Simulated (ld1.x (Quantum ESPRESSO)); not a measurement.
**Pseudopotential generation for mercury: ultrasoft, PBE**

Task: generate the file, and judge it by its errors in other configurations, its logarithmic derivatives, its ghosts and its cutoff.

Program: ld1.x (Quantum ESPRESSO) 7.5. Reference atom: PBE, scalar-relativistic, spherical and spin-unpolarised. All values are calculated.

## 1. Settings

Typed settings, in words:

```json
{
  "element": "mercury (Hg, Z = 80)",
  "type": "ultrasoft",
  "frozen core": "[Xe] 4f14",
  "valence charge": "12",
  "reference configuration": "5d10 6s0 6p0 (charge +2)",
  "partial waves": "6s (bound, empty): rcut 1.50, rcutus 1.90 bohr; 6s channel at 1.55 Ry: rcut 1.50, rcutus 1.90 bohr; 6p (bound, empty): rcut 2.05, rcutus 2.25 bohr; 6p channel at -0.6 Ry: rcut 2.05, rcutus 2.25 bohr; 5d (bound): rcut 1.50, rcutus 1.75 bohr; 5d channel at -1.75 Ry: rcut 1.50, rcutus 1.75 bohr",
  "local potential": "all-electron potential smoothed inside 1.30 bohr (lloc = -1)",
  "core correction": "not asked for",
  "augmentation charge": "PSQ, inside the norm-conserving radii"
}
```

The outer shells as boxes (Hund's rule for the drawing; the calculation is spin-unpolarised):

```
[Xe] core
4f [↑↓][↑↓][↑↓][↑↓][↑↓][↑↓][↑↓]
5d [↑↓][↑↓][↑↓][↑↓][↑↓]
6s [  ]
6p [  ][  ][  ]
```

An earlier all-electron run gives the scale for the radii.

All-electron outer shells of the reference configuration (PBE, scalar-relativistic, ld1.x):

```tsv
shell	level (eV)	outermost node (bohr)	outermost maximum (bohr)
5p	-85.79	0.51	0.93
5d	-28.78	0.55	1.15
6s	-23.36	1.07	2.08
6p	-14.86	1.26	2.67
5f	-4.00	0.66	5.64
```

## 2. Generation

Contents of Hg.in:

```
 &input
   title='Hg', zed=80., rel=1, dft='PBE', iswitch=3,
   config='[Xe] 4f14 5d10 6s0 6p0',
   nld=3, rlderiv=2.45, eminld=-4.0, emaxld=5.0, deld=0.02
 /
 &inputp
   pseudotype=3, tm=.true., lloc=-1, rcloc=1.30,
   nlcc=.false.,
   which_augfun='PSQ', rmatch_augfun_nc=.true.,
   file_pseudopw='Hg.UPF', file_wfcaegen='ae.wfc', file_wfcncgen='nc.wfc', file_beta='beta', file_chi='chi', file_wfcusgen='us.wfc'
 /
6
6S  1  0   0.00   0.00  1.50  1.90  0.0
6S  1  0   0.00   1.55  1.50  1.90  0.0
6P  2  1   0.00   0.00  2.05  2.25  0.0
6P  2  1   0.00  -0.60  2.05  2.25  0.0
5D  3  2  10.00   0.00  1.50  1.75  0.0
5D  3  2   0.00  -1.75  1.50  1.75  0.0
 &test
   configts(1)='5d10 6s0 6p0'
 /
```

On the command line:

```bash
ld1.x < Hg.in > Hg.out
```

Output in Hg.out (without the banner and most projector matrices):

```text
     Program LD1 v.7.5
     --------------------------- All-electron run ----------------------------

     Hg
     scalar relativistic calculation

     atomic number is 80.00
     dft =PBE   lsd =0 sic =0 latt =0  beta=0.20 tr2=1.0E-14
     Exchange-correlation= PBE
                           (   1   4   3   4   0   0   0)
     mesh =1279 r(mesh) =  98.78773 a.u. xmin = -7.00 dx = 0.01250
     1 Ry =  13.60569312 eV, c = 137.03599908

     n l     nl                  e(Ry)          e(Ha)          e(eV)
     1 0     1S 1( 2.00)     -6115.6373     -3057.8186    -83207.4839
     2 0     2S 1( 2.00)     -1085.0216      -542.5108    -14762.4715
     2 1     2P 1( 6.00)      -935.6492      -467.8246    -12730.1557
     3 0     3S 1( 2.00)      -258.5526      -129.2763     -3517.7875
     3 1     3P 1( 6.00)      -215.4060      -107.7030     -2930.7485
     4 0     4S 1( 2.00)       -57.9487       -28.9743      -788.4316
     4 1     4P 1( 6.00)       -43.8064       -21.9032      -596.0158
     3 2     3D 1(10.00)      -170.0656       -85.0328     -2313.8602
     5 0     5S 1( 2.00)       -10.0987        -5.0493      -137.3991
     5 1     5P 1( 6.00)        -6.3051        -3.1525       -85.7851
     4 2     4D 1(10.00)       -27.0411       -13.5205      -367.9128
     4 3     4F 1(14.00)        -8.4565        -4.2283      -115.0566
     5 2     5D 1(10.00)        -2.1154        -1.0577       -28.7815
     6 0     6S 1( 0.00)        -1.7168        -0.8584       -23.3588
     6 1     6P 1( 0.00)        -1.0919        -0.5460       -14.8567

     final scf error:  9.4E-15 reached in  27 iterations

     Etot =  -39243.252559 Ry,  -19621.626280 Ha, -533931.651472 eV

     Ekin =   44066.822497 Ry,   22033.411248 Ha,  599559.663798 eV
     Encl =  -97669.980402 Ry,  -48834.990201 Ha,-1328867.780678 eV
     Eh   =   15099.549050 Ry,    7549.774525 Ha,  205439.830669 eV
     Exc  =    -739.643704 Ry,    -369.821852 Ha,  -10063.365261 eV

     normalization and overlap integrals

     s(1S/1S) =  1.000000  <r> =   0.0166  <r2> =    0.0004  r(max) =   0.0102
     s(2S/2S) =  1.000000  <r> =   0.0699  <r2> =    0.0058  r(max) =   0.0589
     s(2P/2P) =  1.000000  <r> =   0.0633  <r2> =    0.0049  r(max) =   0.0488
     s(3S/3S) =  1.000000  <r> =   0.1806  <r2> =    0.0373  r(max) =   0.1662
     s(3P/3P) =  1.000000  <r> =   0.1821  <r2> =    0.0385  r(max) =   0.1662
     s(4S/4S) =  1.000000  <r> =   0.3992  <r2> =    0.1798  r(max) =   0.3746
     s(4P/4P) =  1.000000  <r> =   0.4254  <r2> =    0.2057  r(max) =   0.3938
     s(3D/3D) =  1.000000  <r> =   0.1650  <r2> =    0.0319  r(max) =   0.1361
     s(5S/5S) =  1.000000  <r> =   0.9019  <r2> =    0.9123  r(max) =   0.8232
     s(5P/5P) =  1.000000  <r> =   1.0394  <r2> =    1.2208  r(max) =   0.9328
     s(4D/4D) =  1.000000  <r> =   0.4489  <r2> =    0.2327  r(max) =   0.4037
     s(4F/4F) =  1.000000  <r> =   0.4826  <r2> =    0.2811  r(max) =   0.3653
     s(5D/5D) =  1.000000  <r> =   1.4416  <r2> =    2.4321  r(max) =   1.1537
     s(6S/6S) =  1.000000  <r> =   2.3769  <r2> =    6.3470  r(max) =   2.0761
     s(6P/6P) =  1.000000  <r> =   3.0440  <r2> =   10.4218  r(max) =   2.6657

     ------------------------ End of All-electron run ------------------------

     --------------------- Generating US pseudopotential ---------------------

      Generating local potential from pseudized AE potential:
      Matching radius rcloc =   1.3000

      Local pseudo, rcloc= 1.307 Estimated cut-off energy=    14.35 Ry
      Wfc-us  6S rcutus= 1.902  Estimated cut-off energy=    11.72 Ry
      Wfc-us  6S rcutus= 1.902  Estimated cut-off energy=    16.34 Ry
      Wfc-us  6P rcutus= 2.266  Estimated cut-off energy=    13.95 Ry
      Wfc-us  6P rcutus= 2.266  Estimated cut-off energy=    14.52 Ry
      Wfc-us  5D rcutus= 1.765  Estimated cut-off energy=    37.55 Ry
      Wfc-us  5D rcutus= 1.765  Estimated cut-off energy=    39.20 Ry

     Q pseudized with Bessel functions
     Expected ecutrho=     231.1943 due to l1=  2   l2=  2

     ------------------- End of pseudopotential generation -------------------

     [... the all-electron block is printed once more ...]


     Computing logarithmic derivative in   2.45774

       Warning: n=1, l=0 expected 0 nodes, found 1
       Setting wfc to zero for this iteration
       (This warning will only be printed once per wavefunction)

       Zero norm: self consistency problem; state:  2 (l=  0, j=0.0)
     Computing logarithmic derivative in   2.45774
     Computing the partial wave expansion
     R is outside the sphere for l=    0 j= 0.00
     R is outside the sphere for l=    0 j= 0.00
     R is outside the sphere for l=    1 j= 0.00
     R is outside the sphere for l=    1 j= 0.00
     R is outside the sphere for l=    2 j= 0.00
     R is outside the sphere for l=    2 j= 0.00

     ---------------------- Testing the pseudopotential ----------------------

     Hg
     scalar relativistic calculation

     atomic number is 80.00   valence charge is 12.00
     dft =PBE   lsd =0 sic =0 latt =0  beta=0.20 tr2=1.0E-14
     mesh =1279 r(mesh) =  98.78773 xmin = -7.00 dx = 0.01250

     n l     nl             e AE (Ry)        e PS (Ry)    De AE-PS (Ry)
     3 2     5D   1(10.00)       -2.11540       -2.11540        0.00000
     1 0     6S   1( 0.00)       -1.71684       -1.71684        0.00000
     2 1     6P   1( 0.00)       -1.09195       -1.09195        0.00000

     eps = 1.9E-17  iter =  4

     Etot =  -39243.252559 Ry,  -19621.626280 Ha, -533931.651472 eV
     Etotps =   -81.976222 Ry,     -40.988111 Ha,   -1115.343325 eV

     Ekin =      47.656532 Ry,      23.828266 Ha,     648.400144 eV
     Encl =    -214.707028 Ry,    -107.353514 Ha,   -2921.237937 eV
     Ehrt =      64.057721 Ry,      32.028860 Ha,     871.549691 eV
     Ecxc =     -10.858047 Ry,      -5.429023 Ha,    -147.731255 eV
     Epseu=      31.874600 Ry,      15.937300 Ha,     433.676031 eV

     ---------------------- End of pseudopotential test ----------------------
```

Run time: 1.9 s. Hardware: 1 thread of Neoverse-V1, shared host. This counts the later configuration tests of the new file too.

Partial waves on a coarse radial grid (AE all-electron, PS pseudo):

| r (bohr) | 6p AE | 6p PS |
| --- | --- | --- |
| 0.113 | -0.1163 | 0.0011 |
| 0.225 | 0.0491 | 0.0046 |
| 0.338 | 0.1865 | 0.0107 |
| 0.450 | 0.0704 | 0.0199 |
| 0.563 | -0.1147 | 0.0329 |
| 0.675 | -0.2477 | 0.0500 |
| 0.788 | -0.3011 | 0.0720 |
| 0.900 | -0.2843 | 0.0990 |
| 1.013 | -0.2187 | 0.1317 |
| 1.125 | -0.1256 | 0.1693 |
| 1.238 | -0.0193 | 0.2122 |
| 1.350 | 0.0879 | 0.2587 |
| 1.463 | 0.1911 | 0.3088 |
| 1.575 | 0.2847 | 0.3601 |
| 1.688 | 0.3682 | 0.4120 |
| 1.800 | 0.4394 | 0.4620 |
| 1.913 | 0.4997 | 0.5093 |
| 2.025 | 0.5484 | 0.5513 |
| 2.138 | 0.5870 | 0.5874 |
| 2.250 | 0.6158 | 0.6158 |
| 2.363 | 0.6362 | 0.6362 |
| 2.475 | 0.6490 | 0.6490 |
| 2.588 | 0.6552 | 0.6552 |
| 2.700 | 0.6556 | 0.6556 |
| 2.813 | 0.6509 | 0.6509 |
| 2.925 | 0.6421 | 0.6421 |

## 3. Configuration tests

Contents of Hg.test.in:

```
 &input
   title='Hg', zed=80., rel=1, dft='PBE', iswitch=2,
   config='[Xe] 4f14 5d10 6s0 6p0'
 /
 &test
   file_pseudo='Hg.UPF', nconf=8,
   configts(1)='5d10 6s0 6p0',
   configts(2)='5d10 6s2 6p0',
   configts(3)='5d10 6s1 6p0',
   configts(4)='5d9 6s0 6p0',
   configts(5)='5d9 6s2 6p1',
   configts(6)='5d10 6s0 6p1',
   configts(7)='5d10 6s1 6p1',
   configts(8)='5d9 6s2 6p0'
 /
```

On the command line:

```bash
ld1.x < Hg.test.in > Hg.test.out
```

Hg.test.out, the pseudopotential blocks, each with the warnings that came before it:

```text
     Warning: n=1, l=0 expected 0 nodes, found 1
     ---------------------- Testing the pseudopotential ----------------------

     Hg
     scalar relativistic calculation

     atomic number is 80.00   valence charge is 12.00
     dft =PBE   lsd =0 sic =0 latt =0  beta=0.20 tr2=1.0E-14
     mesh =1279 r(mesh) =  98.78773 xmin = -7.00 dx = 0.01250

     n l     nl             e AE (Ry)        e PS (Ry)    De AE-PS (Ry)
     3 2     5D   1(10.00)       -2.11540       -2.11540        0.00000
     1 0     6S   1( 0.00)       -1.71684       -1.71684        0.00000
     2 1     6P   1( 0.00)       -1.09195       -1.09195        0.00000

     eps = 1.9E-17  iter =  4

     Etot =  -39243.252559 Ry,  -19621.626280 Ha, -533931.651472 eV
     Etotps =   -81.976222 Ry,     -40.988111 Ha,   -1115.343325 eV

     Ekin =      47.656532 Ry,      23.828266 Ha,     648.400144 eV
     Encl =    -214.707028 Ry,    -107.353514 Ha,   -2921.237937 eV
     Ehrt =      64.057721 Ry,      32.028860 Ha,     871.549691 eV
     Ecxc =     -10.858047 Ry,      -5.429023 Ha,    -147.731255 eV
     Epseu=      31.874600 Ry,      15.937300 Ha,     433.676031 eV

     ---------------------- End of pseudopotential test ----------------------

     BEWARE! Errors in PS-KS equations
     Warning: n=2, l=1 expected 0 nodes, found 3
     Warning: n=3, l=2 expected 0 nodes, found 1
     ---------------------- Testing the pseudopotential ----------------------

     Hg
     scalar relativistic calculation

     atomic number is 80.00   valence charge is 12.00
     dft =PBE   lsd =0 sic =0 latt =0  beta=0.20 tr2=1.0E-14
     mesh =1279 r(mesh) =  98.78773 xmin = -7.00 dx = 0.01250

     n l     nl             e AE (Ry)        e PS (Ry)    De AE-PS (Ry)
     3 2     5D   1(10.00)       -0.72470       -0.36742       -0.35728  !
     1 0     6S   1( 2.00)       -0.50100       -0.50100        0.00000
     2 1     6P   1( 0.00)       -0.07687       -0.07687        0.00000

     eps = 1.1E-16  iter = 14

     Etot =  -39245.432733 Ry,  -19622.716367 Ha, -533961.314251 eV
     Etotps =    -4.676245 Ry,      -2.338123 Ha,     -63.623561 eV
     dEtot_ae =      -2.180174 Ry
     dEtot_ps =      77.299977 Ry,   Delta E=     -79.480151 Ry

     Ekin =      -4.676245 Ry,      -2.338123 Ha,     -63.623561 eV
     Encl =       0.000000 Ry,       0.000000 Ha,       0.000000 eV
     Ehrt =       0.000000 Ry,       0.000000 Ha,       0.000000 eV
     Ecxc =       0.000000 Ry,       0.000000 Ha,       0.000000 eV

     ---------------------- End of pseudopotential test ----------------------

     BEWARE! Errors in PS-KS equations
     ---------------------- Testing the pseudopotential ----------------------

     Hg
     scalar relativistic calculation

     atomic number is 80.00   valence charge is 12.00
     dft =PBE   lsd =0 sic =0 latt =0  beta=0.20 tr2=1.0E-14
     mesh =1279 r(mesh) =  98.78773 xmin = -7.00 dx = 0.01250

     n l     nl             e AE (Ry)        e PS (Ry)    De AE-PS (Ry)
     3 2     5D   1(10.00)       -1.38485       -2.11540        0.73055  !
     1 0     6S   1( 1.00)       -1.08135       -1.08135        0.00000
     2 1     6P   1( 0.00)       -0.54743       -0.71165        0.16423  !

     eps = 6.3E-15  iter = 27

     Etot =  -39244.647215 Ry,  -19622.323607 Ha, -533950.626722 eV
     Etotps =   -83.057576 Ry,     -41.528788 Ha,   -1130.055894 eV
     dEtot_ae =      -1.394655 Ry
     dEtot_ps =      -1.081354 Ry,   Delta E=      -0.313301 Ry

     Ekin =      46.575178 Ry,      23.287589 Ha,     633.687572 eV
     Encl =    -214.707027 Ry,    -107.353514 Ha,   -2921.237927 eV
     Ehrt =      64.057721 Ry,      32.028860 Ha,     871.549688 eV
     Ecxc =     -10.858047 Ry,      -5.429023 Ha,    -147.731254 eV
     Epseu=      31.874600 Ry,      15.937300 Ha,     433.676027 eV

     ---------------------- End of pseudopotential test ----------------------

     ---------------------- Testing the pseudopotential ----------------------

     Hg
     scalar relativistic calculation

     atomic number is 80.00   valence charge is 12.00
     dft =PBE   lsd =0 sic =0 latt =0  beta=0.20 tr2=1.0E-14
     mesh =1279 r(mesh) =  98.78773 xmin = -7.00 dx = 0.01250

     n l     nl             e AE (Ry)        e PS (Ry)    De AE-PS (Ry)
     3 2     5D   1( 9.00)       -3.12207       -3.12326        0.00119
     1 0     6S   1( 0.00)       -2.51028       -2.51028        0.00000
     2 1     6P   1( 0.00)       -1.77067       -1.77072        0.00005

     eps = 9.4E-16  iter = 11

     Etot =  -39240.641436 Ry,  -19620.320718 Ha, -533896.125329 eV
     Etotps =   -79.363171 Ry,     -39.681586 Ha,   -1079.790954 eV
     dEtot_ae =       2.611123 Ry
     dEtot_ps =       2.613051 Ry,   Delta E=      -0.001928 Ry

     Ekin =      45.127584 Ry,      22.563792 Ha,     613.992056 eV
     Encl =    -200.734332 Ry,    -100.367166 Ha,   -2731.129723 eV
     Ehrt =      54.190267 Ry,      27.095134 Ha,     737.296144 eV
     Ecxc =      -9.868462 Ry,      -4.934231 Ha,    -134.267267 eV
     Epseu=      31.921772 Ry,      15.960886 Ha,     434.317836 eV

     ---------------------- End of pseudopotential test ----------------------
```

6 tests gave no usable energy difference (5d10 6s2 6p0; 5d10 6s1 6p0; 5d9 6s2 6p1; 5d10 6s0 6p1; others); the test run stopped with "negative rho".

The tests as a table, with energies relative to 5d10 6s0 6p0.

| valence configuration | charge | ΔE all-electron (eV) | error AE − PS (meV) |
| --- | --- | --- | --- |
| 5d9 6s0 6p0 | +3 | 35.526 | -26 |

## 4. Logarithmic derivatives

Taken from the files of the generation run. The phase is arctan(r·u′/u) with u = r·R, unwrapped, with energies in Ry. A pole is an energy at which the radial function vanishes at the test radius. The pseudo phase is shifted by a multiple of π to meet the all-electron one at the reference energy. Levels narrower than the energy grid can be missing from the poles. The last column is the largest difference on the grid between −1 and +1 Ry.

| channel | radius (bohr) | reference (Ry) | poles AE | poles PS | window around the reference with phases within 0.05 rad (Ry) | largest difference near zero (rad) |
| --- | --- | --- | --- | --- | --- | --- |
| s | 2.46 | -1.72 | 0.42 | 0.41, 3.60 | below 3.2 | 0.000 |
| p | 2.46 | -1.09 | 2.37 | 2.31 | below 4.2 | 0.001 |
| d | 2.46 | -2.12 | -1.77 | -1.77 | the whole range | 0.006 |

Phases (rad) along the scan:

| E (Ry) | d AE | d PS | p AE | p PS |
| --- | --- | --- | --- | --- |
| -4.00 | 1.305 | 1.305 | 1.309 | 1.307 |
| -3.52 | 1.262 | 1.262 | 1.277 | 1.276 |
| -3.04 | 1.175 | 1.175 | 1.234 | 1.233 |
| -2.56 | 0.836 | 0.836 | 1.170 | 1.169 |
| -2.08 | -1.266 | -1.266 | 1.065 | 1.065 |
| -1.60 | -1.639 | -1.639 | 0.865 | 0.865 |
| -1.12 | -1.749 | -1.749 | 0.406 | 0.406 |
| -0.64 | -1.826 | -1.827 | -0.444 | -0.444 |
| -0.16 | -1.912 | -1.912 | -1.021 | -1.021 |
| 0.32 | -2.034 | -2.037 | -1.269 | -1.270 |
| 0.80 | -2.259 | -2.265 | -1.394 | -1.395 |
| 1.28 | -2.762 | -2.783 | -1.470 | -1.471 |
| 1.76 | -3.611 | -3.643 | -1.522 | -1.524 |
| 2.24 | -4.144 | -4.164 | -1.561 | -1.566 |
| 2.72 | -4.377 | -4.390 | -1.594 | -1.602 |
| 3.20 | -4.497 | -4.507 | -1.624 | -1.637 |
| 3.68 | -4.570 | -4.580 | -1.653 | -1.677 |
| 4.16 | -4.620 | -4.630 | -1.684 | -1.730 |
| 4.64 | -4.658 | -4.668 | -1.719 | -1.821 |

## 5. Plane-wave convergence, by spherical Bessel functions

A separate test, outside the generator: the pseudo-atom's Hamiltonian at the reference potential is diagonalised in spherical Bessel functions j_l(qr) that vanish at 20 bohr, with q² up to the cutoff.

All-electron valence levels (Ry): 6s -1.7168, 6p -1.0919, 5d -2.1154. The lowest levels of each channel (Ry) by cutoff; the last column sums, over occupied levels, occupation times the distance from the level at 400 Ry. A positive value at high cutoff is not a bound level.

| cutoff (Ry) | s #1 | s #2 | p #1 | p #2 | d #1 | f #1 | Σ f·Δε (mRy) |
| --- | --- | --- | --- | --- | --- | --- | --- |
| 8 | -8.9603 | -1.6972 | -1.0938 | -0.4273 | -1.1510 | -0.2910 | 9644.3 |
| 12 | -12.4271 | -1.7159 | -2.4542 | -1.0917 | -1.5266 | -0.2927 | 5888.9 |
| 18 | -15.5101 | -1.7163 | -4.7588 | -1.0918 | -1.9411 | -0.2941 | 1743.5 |
| 25 | -17.4003 | -1.7167 | -5.8609 | -1.0919 | -2.0818 | -0.2951 | 336.6 |
| 35 | -19.0066 | -1.7168 | -6.5609 | -1.0920 | -2.1145 | -0.2958 | 9.2 |
| 40 | -19.3458 | -1.7168 | -6.6848 | -1.0920 | -2.1148 | -0.2960 | 6.9 |
| 50 | -19.5787 | -1.7169 | -6.8537 | -1.0920 | -2.1151 | -0.2962 | 3.0 |
| 60 | -19.6395 | -1.7169 | -6.9139 | -1.0920 | -2.1154 | -0.2963 | 0.8 |
| 80 | -19.6721 | -1.7169 | -6.9533 | -1.0920 | -2.1154 | -0.2963 | 0.5 |
| 400 | -19.6779 | -1.7169 | -6.9576 | -1.0920 | -2.1155 | -0.2963 | 0.0 |

The sum stays within 10 mRy from 35 Ry and within 1 mRy from 60 Ry. The sum leaves out empty levels, which can need more. Ghost test: ghost states, bound below the all-electron valence or empty levels of the same l: s at -267.7 eV, p at -94.7 eV.

## 6. Results

```
                                                quantity                                        value
               cutoffs for 10 and 1 mRy, occupied levels                              35 Ry and 60 Ry
                                            bound ghosts              s at -267.73 eV, p at -94.66 eV
                            largest test error (AE − PS)  -26 meV, for 5d9 6s0 6p0 (6 tests unsolved)
largest phase difference near zero energy, channels read                                    0.006 rad
         lowest eigenvalue of the overlap (Bessel basis)                                    0.588 (p)
               density cutoff estimated by the generator                                       231 Ry
```

In words: It has a bound ghost (s, p), a state that the atom doesn't have, and that rules the file out. The worst unpolarised test, 5d9 6s0 6p0, is off by 26 meV on 35.5 eV; by total energies transferability rates as fair where solved. The test run broke off, so later configurations gave nothing; the verdict rests on few tests. The potential is soft on the atom at that tolerance: the looser tolerance needs 35 Ry. Near zero energy the phases of the channels with partial waves agree within 0.006 rad. All of this concerns the isolated atom, not yet a solid.
